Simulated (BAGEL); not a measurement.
# CH3F3Si (SiMeF3), step by step

Wanted: the energy (RI-MP2/x2c-SV(P)all), then a single-point energy (RI-MP2/x2c-SVPall), then a single-point energy, then the energy (RI-MP2/x2c-TZVPall), then the energy of CH3F3Si (SiMeF3). 

Program for the calculation: BAGEL 1.2.2.

7 further runs of the same task are left out: 7 set aside as unsound or not needed.

### 1 The system as given

CH3F3Si has 8 atoms, charge 0, and is taken as a singlet. As SMILES, `C[Si](F)(F)F`. One bond was lengthened or shortened from a relaxed shape.

Bond lengths: Si1–C2 1.870 Å, Si1–F6 1.587 Å, Si1–F7 1.587 Å, Si1–F8 1.587 Å, C2–H3 1.086 Å, C2–H4 1.087 Å, C2–H5 1.196 Å. Some angles: C2–Si1–F6 114.4°, C2–Si1–F7 114.2°, C2–Si1–F8 114.4°, F6–Si1–F7 104.3°, F6–Si1–F8 104.0°, F7–Si1–F8 104.3°, Si1–C2–H3 111.3°, Si1–C2–H4 111.3°, Si1–C2–H5 111.3°, H3–C2–H4 107.6°.

### 2 A single-point energy at RI-MP2/x2c-SV(P)all (DKH2, density fitting with tzvpp-jkfit, property bond stretch) (run 1)

Input file input.json:

```json
{ "bagel": [

{
  "title": "molecule",
  "basis": "x2c-sv_p_all.json",
  "df_basis": "tzvpp-jkfit",
  "angstrom": "true",
  "dkh": "true",
  "geometry": [
    { "atom": "Si", "xyz": [   -0.047175,    0.093422,   -0.877105 ] },
    { "atom": "C", "xyz": [   -0.043815,    0.087712,    0.993225 ] },
    { "atom": "H", "xyz": [   -1.053835,    0.143192,    1.389725 ] },
    { "atom": "H", "xyz": [    0.511795,    0.933462,    1.389355 ] },
    { "atom": "H", "xyz": [    0.458820,   -0.908230,    1.423800 ] },
    { "atom": "F", "xyz": [    1.396605,    0.070512,   -1.535975 ] },
    { "atom": "F", "xyz": [   -0.752805,    1.359882,   -1.522705 ] },
    { "atom": "F", "xyz": [   -0.789385,   -1.146298,   -1.534265 ] }
  ]
},
{
  "title": "hf"
},
{
  "title": "mp2",
  "ncore": 9
}

]}
```

The basis set x2c-SV(P)all is read from a file made from the Basis Set Exchange's data (not shown).

Launch:

```sh
BAGEL_NUM_THREADS=1 BAGEL input.json > input.out
```

Log:

```text
* using 1 threads per process

  ===============================================================
  ===============================================================

  *** Geometry ***

  { "atom" : "Si", "xyz" : [     -0.089148,      0.176542,     -1.657488 ] },
  { "atom" : "C", "xyz" : [     -0.082798,      0.165752,      1.876923 ] },
  { "atom" : "H", "xyz" : [     -1.991460,      0.270594,      2.626200 ] },
  { "atom" : "H", "xyz" : [      0.967152,      1.763988,      2.625500 ] },
  { "atom" : "H", "xyz" : [      0.867044,     -1.716306,      2.690592 ] },
  { "atom" : "F", "xyz" : [      2.639201,      0.133248,     -2.902572 ] },
  { "atom" : "F", "xyz" : [     -1.422595,      2.569805,     -2.877495 ] },
  { "atom" : "F", "xyz" : [     -1.491721,     -2.166189,     -2.899341 ] },

  Number of auxiliary basis functions:      488

  Since a DF basis is specified, we compute 2- and 3-index integrals:
    o Being stored without compression. Storage requirement is 0.025 GB

  Number of basis functions:       80
  Number of electrons      :       50

    * METHOD: MOLECULE                             0.61

  *** RHF ***

  === Nuclear Repulsion ===
   261.4679265641

      * DIIS with orbital gradients will be used.

  === RHF iteration (x2c-sv_p_all.json) ===
      0       -627.26352627          0.02388151           0.15
      1       -627.46694567          0.01433121           0.15
      2       -627.55947416          0.00113023           0.15
      3       -627.56035214          0.00037041           0.13
      4       -627.56044437          0.00005002           0.14
      5       -627.56044695          0.00001022           0.13
      6       -627.56044709          0.00000224           0.17
      7       -627.56044709          0.00000056           0.14
      8       -627.56044709          0.00000019           0.17
      9       -627.56044709          0.00000007           0.15
     10       -627.56044709          0.00000002           0.14
     11       -627.56044709          0.00000001           0.15
    * SCF iteration converged.

    * Permanent dipole moment:
           (    0.003875,    -0.011175,    -1.251838) a.u.

    * METHOD: HF                                   2.49

  *** RHF ***

  === Nuclear Repulsion ===
   261.4679265641

      * DIIS with orbital gradients will be used.

  === RHF iteration (x2c-sv_p_all.json) ===
      0       -627.56044709          0.00000000           0.21
    * SCF iteration converged.

    * Permanent dipole moment:
           (    0.003875,    -0.011175,    -1.251838) a.u.

  === DF-MP2 calculation ===

    * freezing 9 orbitals
    * 3-index integral transformation done
    * assembly done

      MP2 correlation energy:   -0.7695766664      0.15

      MP2 total energy:       -628.3300237611

    * METHOD: MP2                                  0.88

  ===============================================================
```

Run time: 4.5 s. Hardware: 1 thread of Intel Xeon at 2.50GHz (Skylake/Cascade Lake), shared host; peak memory 0.11 GiB.

### 3 The energy at RI-MP2/x2c-SVPall (DKH2, density fitting with tzvpp-jkfit, property bond stretch) (run 2)

Input file input.json:

```json
{ "bagel" : [

{
  "title" : "molecule",
  "basis" : "x2c-svpall.json",
  "df_basis" : "tzvpp-jkfit",
  "angstrom" : true,
  "dkh" : true,
  "geometry" : [
    { "atom" : "Si", "xyz" : [      -0.001490,       0.002900,      -0.837970 ] },
    { "atom" : "C", "xyz" : [       0.001870,      -0.002810,       1.032360 ] },
    { "atom" : "H", "xyz" : [      -1.008150,       0.052670,       1.428860 ] },
    { "atom" : "H", "xyz" : [       0.557480,       0.842940,       1.428490 ] },
    { "atom" : "H", "xyz" : [       0.458820,      -0.908230,       1.423800 ] },
    { "atom" : "F", "xyz" : [       1.442290,      -0.020010,      -1.496840 ] },
    { "atom" : "F", "xyz" : [      -0.707120,       1.269360,      -1.483570 ] },
    { "atom" : "F", "xyz" : [      -0.743700,      -1.236820,      -1.495130 ] }
  ]
},

{
  "title" : "hf"
},

{
  "title" : "mp2",
  "ncore" : 9
}

]}
```

The basis set x2c-SVPall is read from a file made from the Basis Set Exchange's data (not shown).

Launch:

```sh
BAGEL_NUM_THREADS=1 BAGEL input.json > input.out
```

Log:

```text
* using 1 threads per process

  ===============================================================
  ===============================================================

  *** Geometry ***

  { "atom" : "Si", "xyz" : [     -0.002816,      0.005480,     -1.583534 ] },
  { "atom" : "C", "xyz" : [      0.003534,     -0.005310,      1.950878 ] },
  { "atom" : "H", "xyz" : [     -1.905127,      0.099532,      2.700154 ] },
  { "atom" : "H", "xyz" : [      1.053485,      1.592926,      2.699455 ] },
  { "atom" : "H", "xyz" : [      0.867044,     -1.716306,      2.690592 ] },
  { "atom" : "F", "xyz" : [      2.725533,     -0.037813,     -2.828618 ] },
  { "atom" : "F", "xyz" : [     -1.336263,      2.398743,     -2.803541 ] },
  { "atom" : "F", "xyz" : [     -1.405389,     -2.337251,     -2.825386 ] },

  Number of auxiliary basis functions:      488

  Since a DF basis is specified, we compute 2- and 3-index integrals:
    o Being stored without compression. Storage requirement is 0.031 GB

  Number of basis functions:       89
  Number of electrons      :       50

    * METHOD: MOLECULE                             0.66

  *** RHF ***

  === Nuclear Repulsion ===
   261.9277949919

      * DIIS with orbital gradients will be used.

  === RHF iteration (x2c-svpall.json) ===
      0       -627.27901438          0.02202151           0.30
      1       -627.48262220          0.01295928           0.19
      2       -627.57496504          0.00116175           0.29
      3       -627.57588488          0.00040366           0.16
      4       -627.57598032          0.00004617           0.18
      5       -627.57598253          0.00000919           0.16
      6       -627.57598264          0.00000195           0.20
      7       -627.57598264          0.00000044           0.16
      8       -627.57598264          0.00000015           0.20
      9       -627.57598264          0.00000004           0.26
     10       -627.57598264          0.00000001           0.23
     11       -627.57598264          0.00000000           0.17
    * SCF iteration converged.

    * Permanent dipole moment:
           (   -0.002348,     0.001054,    -1.279969) a.u.

    * METHOD: HF                                   3.35

  *** RHF ***

  === Nuclear Repulsion ===
   261.9277949919

      * DIIS with orbital gradients will be used.

  === RHF iteration (x2c-svpall.json) ===
      0       -627.57598264          0.00000000           0.25
    * SCF iteration converged.

    * Permanent dipole moment:
           (   -0.002348,     0.001054,    -1.279969) a.u.

  === DF-MP2 calculation ===

    * freezing 9 orbitals
    * 3-index integral transformation done
    * assembly done

      MP2 correlation energy:   -0.7888985856      0.21

      MP2 total energy:       -628.3648812255

    * METHOD: MP2                                  0.99

  ===============================================================
```

Wall time 5.7 s (1 thread of Intel Xeon at 2.50GHz (Skylake/Cascade Lake), shared host); peak memory 0.12 GiB.

Run 3 isn't shown in full; the table further down has it.

### 4 A single-point energy at RI-MP2/x2c-TZVPall (DKH2, density fitting with tzvpp-jkfit, property bond stretch) (run 4)

Input file input.json:

```json
{ "bagel": [

{
  "title": "molecule",
  "basis": "x2c-tzvpall.json",
  "df_basis": "tzvpp-jkfit",
  "angstrom": true,
  "dkh": true,
  "geometry": [
    { "atom": "Si", "xyz": [   -0.001490,    0.002900,   -0.837970 ] },
    { "atom": "C", "xyz": [    0.001870,   -0.002810,    1.032360 ] },
    { "atom": "H", "xyz": [   -1.008150,    0.052670,    1.428860 ] },
    { "atom": "H", "xyz": [    0.557480,    0.842940,    1.428490 ] },
    { "atom": "H", "xyz": [    0.458820,   -0.908230,    1.423800 ] },
    { "atom": "F", "xyz": [    1.442290,   -0.020010,   -1.496840 ] },
    { "atom": "F", "xyz": [   -0.707120,    1.269360,   -1.483570 ] },
    { "atom": "F", "xyz": [   -0.743700,   -1.236820,   -1.495130 ] }
  ]
},
{ "title": "hf" },
{ "title": "mp2", "ncore": 9 }

]}
```

The basis set x2c-TZVPall is read from a file made from the Basis Set Exchange's data (not shown).

Launch:

```sh
BAGEL_NUM_THREADS=1 BAGEL input.json > input.out
```

Log:

```text
* using 1 threads per process

  ===============================================================
  ===============================================================

  *** Geometry ***

  { "atom" : "Si", "xyz" : [     -0.002816,      0.005480,     -1.583534 ] },
  { "atom" : "C", "xyz" : [      0.003534,     -0.005310,      1.950878 ] },
  { "atom" : "H", "xyz" : [     -1.905127,      0.099532,      2.700154 ] },
  { "atom" : "H", "xyz" : [      1.053485,      1.592926,      2.699455 ] },
  { "atom" : "H", "xyz" : [      0.867044,     -1.716306,      2.690592 ] },
  { "atom" : "F", "xyz" : [      2.725533,     -0.037813,     -2.828618 ] },
  { "atom" : "F", "xyz" : [     -1.336263,      2.398743,     -2.803541 ] },
  { "atom" : "F", "xyz" : [     -1.405389,     -2.337251,     -2.825386 ] },

  Number of auxiliary basis functions:      488

  Since a DF basis is specified, we compute 2- and 3-index integrals:
    o Being stored without compression. Storage requirement is 0.125 GB

  Number of basis functions:      179
  Number of electrons      :       50

    * METHOD: MOLECULE                             1.37

  *** RHF ***

  === Nuclear Repulsion ===
   261.9277949919

      * DIIS with orbital gradients will be used.

  === RHF iteration (x2c-tzvpall.json) ===
      0       -627.76616942          0.01877364           0.54
      1       -628.00695700          0.01172231           0.44
      2       -628.13669911          0.00109946           0.42
      3       -628.13823369          0.00039615           0.49
      4       -628.13840698          0.00005546           0.41
      5       -628.13841270          0.00001005           0.38
      6       -628.13841289          0.00000320           0.43
      7       -628.13841291          0.00000061           0.62
      8       -628.13841291          0.00000014           0.38
      9       -628.13841291          0.00000005           0.47
     10       -628.13841291          0.00000002           0.55
     11       -628.13841291          0.00000000           0.55
    * SCF iteration converged.

    * Permanent dipole moment:
           (   -0.002204,     0.001015,    -1.227437) a.u.

    * METHOD: HF                                   7.91

  *** RHF ***

  === Nuclear Repulsion ===
   261.9277949919

      * DIIS with orbital gradients will be used.

  === RHF iteration (x2c-tzvpall.json) ===
      0       -628.13841291          0.00000000           0.43
    * SCF iteration converged.

    * Permanent dipole moment:
           (   -0.002204,     0.001015,    -1.227437) a.u.

  === DF-MP2 calculation ===

    * freezing 9 orbitals
    * 3-index integral transformation done
    * assembly done

      MP2 correlation energy:   -1.0287993074      0.45

      MP2 total energy:       -629.1672122168

    * METHOD: MP2                                  2.45

  ===============================================================
```

Wall time 13 s (1 thread of Intel Xeon at 2.50GHz (Skylake/Cascade Lake), shared host); peak memory 0.27 GiB.

### 5 The energy at RI-MP2/x2c-TZVPall (DKH2, density fitting with tzvpp-jkfit, property bond stretch) (run 5)

Input file calc.json:

```json
{ "bagel": [

{
  "title": "molecule",
  "basis": "x2c-tzvpall.json",
  "df_basis": "tzvpp-jkfit",
  "angstrom": true,
  "dkh": true,
  "geometry": [
    { "atom": "Si", "xyz": [      -0.047175,       0.093422,      -0.877105 ] },
    { "atom": "C", "xyz": [      -0.043815,       0.087712,       0.993225 ] },
    { "atom": "H", "xyz": [      -1.053835,       0.143192,       1.389725 ] },
    { "atom": "H", "xyz": [       0.511795,       0.933462,       1.389355 ] },
    { "atom": "H", "xyz": [       0.458820,      -0.908230,       1.423800 ] },
    { "atom": "F", "xyz": [       1.396605,       0.070512,      -1.535975 ] },
    { "atom": "F", "xyz": [      -0.752805,       1.359882,      -1.522705 ] },
    { "atom": "F", "xyz": [      -0.789385,      -1.146298,      -1.534265 ] }
  ]
},

{
  "title": "hf"
},

{
  "title": "mp2",
  "ncore": 9
}

]}
```

The basis set x2c-TZVPall is read from a file made from the Basis Set Exchange's data (not shown).

Launch:

```sh
BAGEL_NUM_THREADS=1 BAGEL calc.json > calc.out
```

Log:

```text
* using 1 threads per process

  ===============================================================
  ===============================================================

  *** Geometry ***

  { "atom" : "Si", "xyz" : [     -0.089148,      0.176542,     -1.657488 ] },
  { "atom" : "C", "xyz" : [     -0.082798,      0.165752,      1.876923 ] },
  { "atom" : "H", "xyz" : [     -1.991460,      0.270594,      2.626200 ] },
  { "atom" : "H", "xyz" : [      0.967152,      1.763988,      2.625500 ] },
  { "atom" : "H", "xyz" : [      0.867044,     -1.716306,      2.690592 ] },
  { "atom" : "F", "xyz" : [      2.639201,      0.133248,     -2.902572 ] },
  { "atom" : "F", "xyz" : [     -1.422595,      2.569805,     -2.877495 ] },
  { "atom" : "F", "xyz" : [     -1.491721,     -2.166189,     -2.899341 ] },

  Number of auxiliary basis functions:      488

  Since a DF basis is specified, we compute 2- and 3-index integrals:
    o Being stored without compression. Storage requirement is 0.125 GB

  Number of basis functions:      179
  Number of electrons      :       50

    * METHOD: MOLECULE                             1.57

  *** RHF ***

  === Nuclear Repulsion ===
   261.4679265641

      * DIIS with orbital gradients will be used.

  === RHF iteration (x2c-tzvpall.json) ===
      0       -627.76068509          0.01864107           0.45
      1       -627.99991376          0.01171694           0.46
      2       -628.12994662          0.00109139           0.57
      3       -628.13152348          0.00039367           0.51
      4       -628.13169938          0.00005762           0.40
      5       -628.13170595          0.00001113           0.53
      6       -628.13170621          0.00000359           0.50
      7       -628.13170624          0.00000077           0.41
      8       -628.13170624          0.00000024           0.46
      9       -628.13170624          0.00000011           0.48
     10       -628.13170624          0.00000003           0.50
     11       -628.13170624          0.00000001           0.41
    * SCF iteration converged.

    * Permanent dipole moment:
           (    0.006532,    -0.016126,    -1.221139) a.u.

    * METHOD: HF                                   8.05

  *** RHF ***

  === Nuclear Repulsion ===
   261.4679265641

      * DIIS with orbital gradients will be used.

  === RHF iteration (x2c-tzvpall.json) ===
      0       -628.13170624          0.00000000           0.48
    * SCF iteration converged.

    * Permanent dipole moment:
           (    0.006532,    -0.016126,    -1.221139) a.u.

  === DF-MP2 calculation ===

    * freezing 9 orbitals
    * 3-index integral transformation done
    * assembly done

      MP2 correlation energy:   -1.0297380853      0.58

      MP2 total energy:       -629.1614443235

    * METHOD: MP2                                  2.77

  ===============================================================
```

Wall time 13 s (1 thread of Intel Xeon at 2.50GHz (Skylake/Cascade Lake), shared host); peak memory 0.26 GiB.

### 6 All runs side by side

| run | level | partner | energy (Eh) | correlation energy (mEh) | wall time |
| --- | --- | --- | --- | --- | --- |
| 1 | RI-MP2/x2c-SV(P)all (DKH2, density fitting with tzvpp-jkfit, property bond stretch) | bond moved | -628.330024 | -769.6 | 4.5 s |
| 2 | RI-MP2/x2c-SVPall (DKH2, density fitting with tzvpp-jkfit, property bond stretch) | base | -628.364881 | -788.9 | 5.7 s |
| 3 | RI-MP2/x2c-SVPall (DKH2, density fitting with tzvpp-jkfit, property bond stretch) | bond moved | -628.359841 | -789.9 | 5.1 s |
| 4 | RI-MP2/x2c-TZVPall (DKH2, density fitting with tzvpp-jkfit, property bond stretch) | base | -629.167212 | -1028.8 | 13 s |
| 5 | RI-MP2/x2c-TZVPall (DKH2, density fitting with tzvpp-jkfit, property bond stretch) | bond moved | -629.161444 | -1029.7 | 13 s |

### 7 Summary of results

| quantity | value |
| --- | --- |
| run 5, RI-MP2/x2c-TZVPall: total energy | -629.16144 Eh |
| run 5, RI-MP2/x2c-TZVPall: correlation energy (9 core orbitals frozen) | -1029.7 mEh |
| energy change with the C2–H5 bond stretched from 1.087 to 1.196 Å, RI-MP2/x2c-SVPall | 0.137 eV |
| energy change with the C2–H5 bond stretched from 1.087 to 1.196 Å, RI-MP2/x2c-TZVPall | 0.157 eV |

At RI-MP2/x2c-SVPall: with the C2–H5 bond stretched from 1.087 to 1.196 Å the energy rises by 0.14 eV (3.2 kcal/mol). The first shape isn't relaxed at this level, so the change isn't measured from a minimum. At RI-MP2/x2c-TZVPall: with the C2–H5 bond stretched from 1.087 to 1.196 Å the energy rises by 0.16 eV (15.1 kJ/mol). All runs together took 41 s, the longest 13 s.
